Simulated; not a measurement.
# Ga2AsN: how the settings move a single-point run

How sensitive is a single-point run of Ga2AsN to its settings? A reference run comes first, then five runs with altered input. The cell is built on a prototype (ordering on wurtzite) and needn't be the phase found in nature.

Program: an electronic-structure code. Level of theory: reference: DFT, PBEsol, plane waves, PAW. These are calculated values, not measurements.

2 further runs of the same task are left out: 2 that didn't finish.

### Step 1. Starting point

It takes space group P3m1 (No. 156, trigonal). Conventional cell: a = 3.583 Å, b = 3.583 Å, c = 6.005 Å, α = 90.00°, β = 90.00°, γ = 120.00°. Around N (site symmetry 3m) lie 4 Ga at 1.95 to 2.13 Å. As (site symmetry 3m) has 4 Ga at 2.33 to 2.45 Å as nearest neighbours. Ga (site symmetry 3m) is surrounded by 1 N at 1.95 Å and 3 As at 2.33 Å. Around Ga (site symmetry 3m) lie 3 N at 2.13 Å and 1 As at 2.45 Å.

Structure file:

```cif
data_structure
_symmetry_space_group_name_H-M 'P3m1'
_symmetry_Int_Tables_number 156
_cell_length_a 3.5830
_cell_length_b 3.5830
_cell_length_c 6.0045
_cell_angle_alpha 90.000
_cell_angle_beta 90.000
_cell_angle_gamma 120.000
_cell_volume 66.76
loop_
_atom_site_label
_atom_site_type_symbol
_atom_site_symmetry_multiplicity
_atom_site_Wyckoff_symbol
_atom_site_fract_x
_atom_site_fract_y
_atom_site_fract_z
_atom_site_occupancy
N1 N 1 c 0.66667 0.33333 0.99843 1
As1 As 1 b 0.33333 0.66667 0.49332 1
Ga1 Ga 1 c 0.66667 0.33333 0.67361 1
Ga2 Ga 1 b 0.33333 0.66667 0.08464 1
```

### Step 2. Baseline

Input file input.yaml:

```yaml
crystal:
  lattice:
    - [3.5830262609, 0.0, 0.0]
    - [-1.7915131304, 3.1029917644, 0.0]
    - [0.0, 0.0, 6.0045419992]
  atoms:
    - { symbol: "N", position: [0.6666666667, 0.3333333333, -0.0015673631] }
    - { symbol: As, position: [0.3333333333, 0.6666666667, 0.4933170938] }
    - { symbol: Ga, position: [0.6666666667, 0.3333333333, 0.6736064419] }
    - { symbol: Ga, position: [0.3333333333, 0.6666666667, 0.0846438272] }
kpoints:
  mp_grid: { grid: [6, 6, 4] }
hamiltonian:
  xc: pbesol
scf:
  occupations: { method: fermi_dirac, width: 0.02 }
  n_extra_bands: 5
output:
  forces: true
  stress: true
  eigenvalues: true
```

Run with:

```sh
$ dft run input.yaml --threads 4 --pin off --max-ram 3686MiB --backend cpu --events-out ev --progress --plain --runs-dir out
```

The main lines of its log:

```text
[...]
Basis set: ecut = 420 eV, 1287 PW (Γ), exchange–correlation on 48×48×90 points (8 copies of the dense FFT grid, shifted against one another)
[...]
k-points: 24 of 144 (time reversal used)
[...]
SCF iter   1: F=—  HF=-12678.277682 eV  |F-HF|=—  |Δ(HF+E_count)|=         —  Δρ=1.03e-2  dr2=8.67e-2  ethr=1.77e-3  ⟨swp⟩=6.0  Hψ=2864  notcnv=0
preconditioner: auto → LDOS  [insulator: Δε(μ)=0.239 eV  Ē_g=15.065 eV  σ=0.020 eV  W_gap=0.83  n_scr=22 (ndim 8)  ℏωp=27.3 eV  f_vac=0.032  D(μ)=0.58/eV (n_scr^D=2)  ε∞_Penn≈4.3  β→1.0]
SCF iter   2: F=—  HF=-12678.264969 eV  |F-HF|=—  |Δ(HF+E_count)|=   1.27e-2  Δρ=5.80e-3  dr2=2.27e-2  ethr=1.88e-4  ⟨swp⟩=2.5  Hψ=1413  notcnv=0  defer=19
[...]
SCF iter   6: F=—  HF=-12678.258185 eV  |F-HF|=—  |Δ(HF+E_count)|=   2.11e-7  Δρ=1.68e-5  dr2=2.54e-7  ethr=2.17e-10  ⟨swp⟩=8.5  Hψ=3382  notcnv=0
SCF iter   7: F=-12678.258185 eV  HF=-12678.258185 eV  |F-HF|=1.77e-8  |Δ(HF+E_count)|=   2.30e-8  Δρ=6.27e-6  dr2=2.10e-8  ethr=2.17e-10  ⟨swp⟩=4.9  Hψ=2620  notcnv=0
[...]
SCF converged after 7 iterations
Free energy (F): -12678.258185 eV
[...]
E sigma→0 (E₀):  -12678.257714 eV
[...]
Fermi energy:    9.625345 eV
[...]
  P = ⅓ Tr σ = -0.2405 GPa (-2.405 kbar)
[...]
```

Wall time 2.8 s (4 threads of Arm Neoverse N1, shared host); peak memory 0.35 GiB.

### Step 3. Changed: occupations.width 0.5

Changes to input.yaml since step 2:

```diff
@@ -15,3 +15,3 @@
 scf:
-  occupations: { method: fermi_dirac, width: 0.02 }
+  occupations: { method: fermi_dirac, width: 0.5 }
   n_extra_bands: 5
```

Run with:

```sh
$ dft run input.yaml --threads 4 --pin off --max-ram 3686MiB --backend cpu --events-out ev --progress --plain --runs-dir out
```

What it wrote:

```text
Warning: RAYON_NUM_THREADS=4 ignored (pool sized by the plan → 4); use --threads N
scf.n_extra_bands = 5 over 23 filled bands (N_el = 46.0): the run solves 28 bands
Engine: dft, aarch64-unknown-linux-gnu
Pseudopotentials: kind: paw
Pseudopotential: N, paw, valence charge 5, recommended cutoff 420 eV (normal), N.paw
Pseudopotential: As, paw, valence charge 15, recommended cutoff 420 eV (normal), As.paw
Pseudopotential: Ga, paw, valence charge 13, recommended cutoff 420 eV (normal), Ga.paw
Functional definition: PBEsol
  exchange = pbesol_x
  correlation = pbesol_c
Crystal: 4 atoms, lattice volume = 66.759 Å³
Basis set: ecut = 420 eV, 1287 PW (Γ), exchange–correlation on 48×48×90 points (8 copies of the dense FFT grid, shifted against one another)
Bands: 28, of which v1, the nominal top of the filled ones, is band 23 counted from 1 (22 counted from 0)
Symmetry: 6 space group operations
Space group: P3m1 (ITA 156), of the structure as read, at distance tolerance 4.1e-5 Å
k-points: 24 of 144 (time reversal used)
Non-local potential: N, projectors of the file, l = 0: 2, l = 1: 2, l = 2: 1
Non-local potential: As, projectors of the file, l = 0: 2, l = 1: 2, l = 2: 3, l = 3: 1
Non-local potential: Ga, projectors of the file, l = 0: 2, l = 1: 2, l = 2: 3, l = 3: 1
PAW form: soft (Blöchl's): semilocal exchange-correlation on the pseudo side does not see the compensation charge
PAW frozen core: N, regenerated for the run's functional, and the local potential with it (the file was generated under x = pbe(κ = 0.804, μ = 0.2195149727645171), c = pbe(β = 0.06672455060314922))
PAW frozen core: As, regenerated for the run's functional, and the local potential with it (the file was generated under x = pbe(κ = 0.804, μ = 0.2195149727645171), c = pbe(β = 0.06672455060314922))
PAW frozen core: Ga, regenerated for the run's functional, and the local potential with it (the file was generated under x = pbe(κ = 0.804, μ = 0.2195149727645171), c = pbe(β = 0.06672455060314922))
PAW one-centre angular grid: N, 110 points (default); XC on 64 Gauss nodes
PAW one-centre angular grid: As, 590 points (default); XC on 64 Gauss nodes
PAW one-centre angular grid: Ga, 590 points (default); XC on 64 Gauss nodes
Initial density: superposition of atomic densities (neutral atoms: chi_scale 0, normalization atom), corrected by the library's trained network
Initial wavefunctions: pseudopotential atomic-orbital guess
Functional: x = pbesol(κ = 0.804, μ = 0.12345679012345678), c = pbesol(β = 0.046)
SCF iter   1: F=—  HF=-12678.539620 eV  |F-HF|=—  |Δ(HF+E_count)|=         —  Δρ=1.03e-2  dr2=9.14e-2  ethr=1.77e-3  ⟨swp⟩=5.0  Hψ=2627  notcnv=0
preconditioner: auto → LDOS  [metal: Δε(μ)=0.239 eV  Ē_g=15.065 eV  σ=0.500 eV  W_gap=0.12  n_scr=22 (ndim 8)  ℏωp=27.3 eV  f_vac=0.032  D(μ)=0.70/eV (n_scr^D=2)  β→1.0]
SCF iter   2: F=—  HF=-12678.526211 eV  |F-HF|=—  |Δ(HF+E_count)|=   1.34e-2  Δρ=8.30e-3  dr2=4.60e-2  ethr=1.99e-4  ⟨swp⟩=2.0  Hψ=1304  notcnv=0
SCF iter   3: F=—  HF=-12678.513712 eV  |F-HF|=—  |Δ(HF+E_count)|=   1.25e-2  Δρ=8.64e-4  dr2=4.38e-4  ethr=9.99e-5  ⟨swp⟩=2.0  Hψ=1108  notcnv=0
SCF iter   4: F=—  HF=-12678.513569 eV  |F-HF|=—  |Δ(HF+E_count)|=   1.43e-4  Δρ=4.10e-4  dr2=1.01e-4  ethr=9.52e-7  ⟨swp⟩=2.0  Hψ=1287  notcnv=0
SCF iter   5: F=—  HF=-12678.513507 eV  |F-HF|=—  |Δ(HF+E_count)|=   6.25e-5  Δρ=6.31e-5  dr2=1.59e-6  ethr=2.20e-7  ⟨swp⟩=2.0  Hψ=1113  notcnv=0
SCF iter   6: F=—  HF=-12678.513512 eV  |F-HF|=—  |Δ(HF+E_count)|=   5.20e-6  Δρ=1.97e-5  dr2=4.65e-7  ethr=3.46e-9  ⟨swp⟩=2.0  Hψ=1306  notcnv=0
SCF iter   7: F=-12678.513512 eV  HF=-12678.513512 eV  |F-HF|=9.35e-9  |Δ(HF+E_count)|=   9.56e-8  Δρ=5.24e-6  dr2=1.20e-8  ethr=2.17e-10  ⟨swp⟩=3.0  Hψ=3030  notcnv=0
SCF 1 converged in 7 iterations: F = -12678.513512 eV  dr2 = 1.20e-8
SCF converged after 7 iterations
Free energy (F): -12678.513512 eV
Harris-Foulkes:  -12678.513512 eV  (|F-HF|=9.35e-9)
Internal energy: -12677.918264 eV  (E = F + TS)
E sigma→0 (E₀):  -12678.215888 eV
Entropy (-TS):   -0.595248 eV (-148.812 meV/atom)
Fermi energy:    9.704506 eV
--- Per-component energies (eV) ---
  E_band       = -317.967581
  E_kinetic    = 463.192958
  E_local      = -5851.964711  (includes V_loc(G=0)·N_el)
  E_nonlocal   = 232.201198
  E_hartree    = 2862.147476
  E_xc         = -274.672402
  E_vxc        = -270.838010  (∫ρ·V_xc dr)
  E_paw        = -5816.782979  (= ΣΔE_a)
  E_vpaw       = -614.856575  (= ΣTr[D̂ρ^β])
  E_aug_tail   = -0.000145  (compensation charges beyond the density's cutoff)
  E_ewald      = -4294.760140
  E_core_change = 2.720483  (= ΣΔE_core)
  E_smearing   = -0.595248  (= −TS)
  E_closure    = -0.000000  (closes the sum)
  Σ components = -12678.513512   (vs F -12678.513512, Δ=0.00e0)
--- Forces (eV/Å), atoms counted from 1 ---
  atom   1  N     -0.00000000    -0.00000000     0.05820839
  atom   2  As    -0.00000000     0.00000000    -0.40484374
  atom   3  Ga     0.00000000     0.00000000     0.67983532
  atom   4  Ga    -0.00000000    -0.00000000    -0.33320506
  max |Σ_I F_I| component: 5.09e-6 eV/Å
--- Stress (GPa, compression-positive) ---
        0.000591      -0.000000      -0.000000
       -0.000000       0.000591       0.000000
       -0.000000       0.000000       1.949447
  P = ⅓ Tr σ = 0.6502 GPa (6.502 kbar)
--- Band table (eV; the first three rows and the last of 24) ---
  k-point 0: bands = ["-25.8475", "-25.8475", "-25.8466", "-25.8287", "-25.8287", "-6.5641", "-5.6802", "-5.6612", "-5.6612", "-5.5854", "-5.5854", "-5.5051", "-5.5051", "-5.3608", "-5.3608", "-5.1863", "-2.9992", "1.8328", "6.9252", "6.9252", "7.9924", "8.1813", "9.9927", "9.9927", "12.7966", "14.6052", "14.6052", "15.1532"]
  k-point 1: bands = ["-25.8475", "-25.8475", "-25.8466", "-25.8287", "-25.8287", "-6.5507", "-5.6690", "-5.6608", "-5.6608", "-5.5878", "-5.5878", "-5.5027", "-5.5027", "-5.3613", "-5.3613", "-5.0820", "-3.3467", "2.5905", "6.3085", "6.9563", "6.9563", "9.4085", "9.9246", "9.9246", "13.0920", "13.9732", "14.7402", "14.7402"]
  k-point 2: bands = ["-25.8475", "-25.8475", "-25.8466", "-25.8287", "-25.8287", "-6.5377", "-5.6604", "-5.6604", "-5.6600", "-5.5902", "-5.5902", "-5.5004", "-5.5004", "-5.3618", "-5.3618", "-4.9287", "-3.7082", "4.0779", "4.5716", "6.9885", "6.9885", "9.8556", "9.8556", "9.9875", "13.0209", "13.5667", "14.9918", "14.9918"]
  k-point 23: bands = ["-25.8479", "-25.8472", "-25.8432", "-25.8267", "-25.8267", "-6.4520", "-5.7269", "-5.6480", "-5.6312", "-5.6036", "-5.5494", "-5.4583", "-5.4527", "-5.3990", "-5.3947", "-3.8033", "-1.0185", "2.2073", "2.4393", "4.3775", "5.1734", "6.4690", "7.6105", "11.8286", "12.1764", "12.9686", "14.0516", "15.5141"]
```

Wall time 2.6 s (4 threads of Arm Neoverse N1, shared host); peak memory 0.35 GiB.

Changing the smearing moves the energy by +10.5 meV/atom (σ→0 values), and the pressure goes from -0.2 to 0.7 GPa and the largest force goes from 0.18 to 0.68 eV/Å.

### Step 4. Changing settings: occupations.method methfessel_paxton, occupations.width 0.001

Changes to input.yaml since step 2:

```diff
@@ -15,3 +15,3 @@
 scf:
-  occupations: { method: fermi_dirac, width: 0.02 }
+  occupations: { method: methfessel_paxton, width: 0.001 }
   n_extra_bands: 5
```

Run with:

```sh
$ dft run input.yaml --threads 4 --pin off --max-ram 3686MiB --backend cpu --events-out ev --progress --plain --runs-dir out
```

What it wrote:

```text
Warning: RAYON_NUM_THREADS=4 ignored (pool sized by the plan → 4); use --threads N
scf.n_extra_bands = 5 over 23 filled bands (N_el = 46.0): the run solves 28 bands
[... 8 set-up lines as earlier in the session ...]
Crystal: 4 atoms, lattice volume = 66.759 Å³
Basis set: ecut = 420 eV, 1287 PW (Γ), exchange–correlation on 48×48×90 points (8 copies of the dense FFT grid, shifted against one another)
Bands: 28, of which v1, the nominal top of the filled ones, is band 23 counted from 1 (22 counted from 0)
[... 2 set-up lines as earlier in the session ...]
k-points: 24 of 144 (time reversal used)
[... 13 set-up lines as earlier in the session ...]
SCF iter   1: F=—  HF=-12678.276937 eV  |F-HF|=—  |Δ(HF+E_count)|=         —  Δρ=1.03e-2  dr2=8.67e-2  ethr=1.77e-3  ⟨swp⟩=6.1  Hψ=2869  notcnv=0
preconditioner: auto → LDOS  [insulator: Δε(μ)=0.239 eV  Ē_g=15.065 eV  σ=0.001 eV  W_gap=0.83  n_scr=22 (ndim 8)  ℏωp=27.3 eV  f_vac=0.032  D(μ)=50.88/eV (n_scr^D=1822)  ε∞_Penn≈4.3  β→1.0]
SCF iter   2: F=—  HF=-12678.273918 eV  |F-HF|=—  |Δ(HF+E_count)|=   3.02e-3  S|Δr|=    0.00e0  Δρ=9.02e-3  dr2=7.07e-2  ethr=1.88e-4  ⟨swp⟩=2.0  Hψ=1360  notcnv=0  defer=25
SCF iter   3: F=—  HF=-12678.270503 eV  |F-HF|=—  |Δ(HF+E_count)|=   3.41e-3  S|Δr|=    0.00e0  Δρ=8.65e-3  dr2=6.43e-2  ethr=1.54e-4  ⟨swp⟩=2.0  Hψ=1144  notcnv=0  defer=25
SCF iter   4: F=—  HF=-12678.271470 eV  |F-HF|=—  |Δ(HF+E_count)|=   9.67e-4  S|Δr|=    0.00e0  Δρ=8.49e-3  dr2=6.51e-2  ethr=1.40e-4  ⟨swp⟩=1.8  Hψ=704  notcnv=0  defer=25
SCF iter   5: F=—  HF=-12678.266271 eV  |F-HF|=—  |Δ(HF+E_count)|=   5.20e-3  S|Δr|=    0.00e0  Δρ=7.25e-3  dr2=4.75e-2  ethr=1.40e-4  ⟨swp⟩=2.0  Hψ=738  notcnv=0  defer=25
SCF iter   6: F=—  HF=-12678.257098 eV  |F-HF|=—  |Δ(HF+E_count)|=   9.17e-3  S|Δr|=    0.00e0  Δρ=5.48e-3  dr2=2.65e-2  ethr=1.03e-4  ⟨swp⟩=2.0  Hψ=741  notcnv=0  defer=25
SCF iter   7: F=—  HF=-12678.253201 eV  |F-HF|=—  |Δ(HF+E_count)|=   3.90e-3  S|Δr|=    0.00e0  Δρ=3.65e-3  dr2=1.13e-2  ethr=5.76e-5  ⟨swp⟩=2.1  Hψ=815  notcnv=0  defer=25
SCF iter   8: F=—  HF=-12678.255189 eV  |F-HF|=—  |Δ(HF+E_count)|=   1.99e-3  S|Δr|=    0.00e0  Δρ=2.43e-3  dr2=4.94e-3  ethr=2.46e-5  ⟨swp⟩=2.1  Hψ=880  notcnv=0  defer=25
SCF iter   9: F=—  HF=-12678.256827 eV  |F-HF|=—  |Δ(HF+E_count)|=   1.64e-3  S|Δr|=    0.00e0  Δρ=1.79e-3  dr2=3.35e-3  ethr=1.07e-5  ⟨swp⟩=2.3  Hψ=1052  notcnv=0  defer=25
SCF iter  10: F=—  HF=-12678.256948 eV  |F-HF|=—  |Δ(HF+E_count)|=   1.21e-4  S|Δr|=    0.00e0  Δρ=1.24e-3  dr2=1.92e-3  ethr=7.29e-6  ⟨swp⟩=2.9  Hψ=1124  notcnv=0  defer=25
SCF iter  11: F=—  HF=-12678.257027 eV  |F-HF|=—  |Δ(HF+E_count)|=   7.86e-5  S|Δr|=    0.00e0  Δρ=8.59e-4  dr2=9.81e-4  ethr=4.18e-6  ⟨swp⟩=2.0  Hψ=780  notcnv=0  defer=25
SCF iter  12: F=—  HF=-12678.257007 eV  |F-HF|=—  |Δ(HF+E_count)|=   1.97e-5  S|Δr|=    0.00e0  Δρ=6.55e-4  dr2=3.67e-4  ethr=2.13e-6  ⟨swp⟩=2.1  Hψ=1151  notcnv=0  defer=25
SCF iter  13: F=—  HF=-12678.257054 eV  |F-HF|=—  |Δ(HF+E_count)|=   4.72e-5  S|Δr|=    0.00e0  Δρ=4.98e-4  dr2=2.16e-4  ethr=7.98e-7  ⟨swp⟩=2.0  Hψ=1174  notcnv=0  defer=25
SCF iter  14: F=—  HF=-12678.257140 eV  |F-HF|=—  |Δ(HF+E_count)|=   8.58e-5  S|Δr|=    0.00e0  Δρ=3.09e-4  dr2=7.82e-5  ethr=4.69e-7  ⟨swp⟩=2.0  Hψ=1150  notcnv=0  defer=25
SCF iter  15: F=—  HF=-12678.257240 eV  |F-HF|=—  |Δ(HF+E_count)|=   1.00e-4  S|Δr|=    0.00e0  Δρ=1.99e-4  dr2=2.35e-5  ethr=1.70e-7  ⟨swp⟩=2.1  Hψ=909  notcnv=0  defer=25
SCF iter  16: F=—  HF=-12678.257280 eV  |F-HF|=—  |Δ(HF+E_count)|=   3.99e-5  S|Δr|=    0.00e0  Δρ=1.36e-4  dr2=1.20e-5  ethr=5.12e-8  ⟨swp⟩=2.8  Hψ=1214  notcnv=0  defer=25
SCF iter  17: F=—  HF=-12678.257294 eV  |F-HF|=—  |Δ(HF+E_count)|=   1.38e-5  S|Δr|=    0.00e0  Δρ=1.10e-4  dr2=9.60e-6  ethr=2.62e-8  ⟨swp⟩=2.0  Hψ=1294  notcnv=0  defer=25
SCF iter  18: F=—  HF=-12678.257296 eV  |F-HF|=—  |Δ(HF+E_count)|=   1.93e-6  S|Δr|=    0.00e0  Δρ=7.85e-5  dr2=4.82e-6  ethr=2.09e-8  ⟨swp⟩=3.0  Hψ=1293  notcnv=0  defer=25
SCF iter  19: F=—  HF=-12678.257295 eV  |F-HF|=—  |Δ(HF+E_count)|=   6.07e-7  S|Δr|=    0.00e0  Δρ=5.71e-5  dr2=2.14e-6  ethr=1.05e-8  ⟨swp⟩=2.0  Hψ=864  notcnv=0  defer=25
SCF iter  20: F=—  HF=-12678.257296 eV  |F-HF|=—  |Δ(HF+E_count)|=   4.79e-7  S|Δr|=    0.00e0  Δρ=3.43e-5  dr2=8.35e-7  ethr=4.66e-9  ⟨swp⟩=2.0  Hψ=861  notcnv=0  defer=25
SCF iter  21: F=—  HF=-12678.257295 eV  |F-HF|=—  |Δ(HF+E_count)|=   2.40e-7  S|Δr|=    0.00e0  Δρ=2.51e-5  dr2=3.51e-7  ethr=1.81e-9  ⟨swp⟩=2.1  Hψ=998  notcnv=0  defer=25
SCF iter  22: F=—  HF=-12678.257296 eV  |F-HF|=—  |Δ(HF+E_count)|=   4.21e-7  S|Δr|=    0.00e0  Δρ=1.17e-5  dr2=1.65e-7  ethr=7.63e-10  ⟨swp⟩=2.0  Hψ=791  notcnv=0  defer=25
SCF iter  23: F=—  HF=-12678.257296 eV  |F-HF|=—  |Δ(HF+E_count)|=   5.18e-8  S|Δr|=    0.00e0  Δρ=7.80e-6  dr2=1.07e-7  ethr=2.17e-10  ⟨swp⟩=7.9  Hψ=2603  notcnv=0
SCF iter  24: F=-12678.257296 eV  HF=-12678.257296 eV  |F-HF|=7.06e-8  |Δ(HF+E_count)|=   1.59e-8  S|Δr|=    0.00e0  Δρ=6.25e-6  dr2=9.04e-8  ethr=2.17e-10  ⟨swp⟩=4.3  Hψ=1987  notcnv=0
SCF 1 converged in 24 iterations: F = -12678.257296 eV  dr2 = 9.04e-8
SCF converged after 24 iterations
Stability not checked: this state was not tested for a lower state beside it, because cold or Methfessel-Paxton smearing, or corrected tetrahedra, fill the levels in a way that the test cannot read (fill_not_monotonic; see scf.lower_state_search)
Free energy (F): -12678.257296 eV
Harris-Foulkes:  -12678.257296 eV  (|F-HF|=7.06e-8)
Internal energy: -12678.257290 eV  (E = F + TS)
E sigma→0 (E₀):  -12678.257294 eV
Entropy (-TS):   -0.000006 eV (-0.002 meV/atom)
Fermi energy:    9.578826 eV
--- Per-component energies (eV) ---
  E_band       = -316.678162
  E_kinetic    = 463.122463
  E_local      = -5854.084458  (includes V_loc(G=0)·N_el)
  E_nonlocal   = 232.501791
  E_hartree    = 2864.220357
  E_xc         = -274.546699
  E_vxc        = -270.712329  (∫ρ·V_xc dr)
  E_paw        = -5817.430941  (= ΣΔE_a)
  E_vpaw       = -615.948765  (= ΣTr[D̂ρ^β])
  E_aug_tail   = -0.000145  (compensation charges beyond the density's cutoff)
  E_ewald      = -4294.760140
  E_core_change = 2.720483  (= ΣΔE_core)
  E_smearing   = -0.000006  (= −TS)
  E_closure    = -0.000000  (closes the sum)
  Σ components = -12678.257296   (vs F -12678.257296, Δ=0.00e0)
--- Forces (eV/Å), atoms counted from 1 ---
  atom   1  N     -0.00000000     0.00000000     0.07547141
  atom   2  As    -0.00000000     0.00000000    -0.09687234
  atom   3  Ga    -0.00000000     0.00000000     0.15840025
  atom   4  Ga     0.00000000    -0.00000000    -0.13707085
  max |Σ_I F_I| component: 7.15e-5 eV/Å
--- Stress (GPa, compression-positive) ---
       -0.525747      -0.000000      -0.000000
       -0.000000      -0.525747       0.000000
       -0.000000       0.000000       0.269985
  P = ⅓ Tr σ = -0.2605 GPa (-2.605 kbar)
--- Band table (eV; the first three rows and the last of 24) ---
  k-point 0: bands = ["-25.6447", "-25.6364", "-25.6364", "-25.6071", "-25.6071", "-6.6541", "-5.8435", "-5.8435", "-5.7989", "-5.7708", "-5.7708", "-5.3791", "-5.3791", "-5.2465", "-5.2465", "-5.1108", "-2.8862", "1.8209", "6.8053", "6.8053", "7.9070", "8.1574", "10.1559", "10.1559", "12.9038", "14.6614", "14.6614", "15.1642"]
  k-point 1: bands = ["-25.6447", "-25.6364", "-25.6364", "-25.6071", "-25.6071", "-6.6435", "-5.8434", "-5.8434", "-5.7715", "-5.7712", "-5.7712", "-5.3787", "-5.3787", "-5.2468", "-5.2468", "-5.0335", "-3.2243", "2.5824", "6.2765", "6.8328", "6.8328", "9.3281", "10.0914", "10.0914", "13.1851", "13.9939", "14.8050", "14.8050"]
  k-point 2: bands = ["-25.6447", "-25.6364", "-25.6364", "-25.6071", "-25.6071", "-6.6333", "-5.8433", "-5.8433", "-5.7717", "-5.7717", "-5.7457", "-5.3782", "-5.3782", "-5.2470", "-5.2470", "-4.9210", "-3.5622", "4.0853", "4.5367", "6.8611", "6.8611", "9.8891", "10.0264", "10.0264", "13.0239", "13.6852", "15.1127", "15.1127"]
  k-point 23: bands = ["-25.6413", "-25.6376", "-25.6371", "-25.6043", "-25.6040", "-6.5650", "-5.8802", "-5.8279", "-5.7893", "-5.7386", "-5.5260", "-5.4463", "-5.3367", "-5.2791", "-5.2766", "-3.8859", "-0.8634", "2.0994", "2.5510", "4.2857", "5.2933", "6.4500", "7.6353", "11.8583", "12.1591", "12.9789", "13.9302", "15.4971"]
```

Wall time 5.2 s (4 threads of Arm Neoverse N1, shared host); peak memory 0.35 GiB.

Changing the smearing moves the energy by +0.1 meV/atom (σ→0 values), and the largest force goes from 0.18 to 0.16 eV/Å. Cost: 24 SCF cycles against 7, 5.2 s against 2.8 s.

(Part 1 of 2 ends here.)
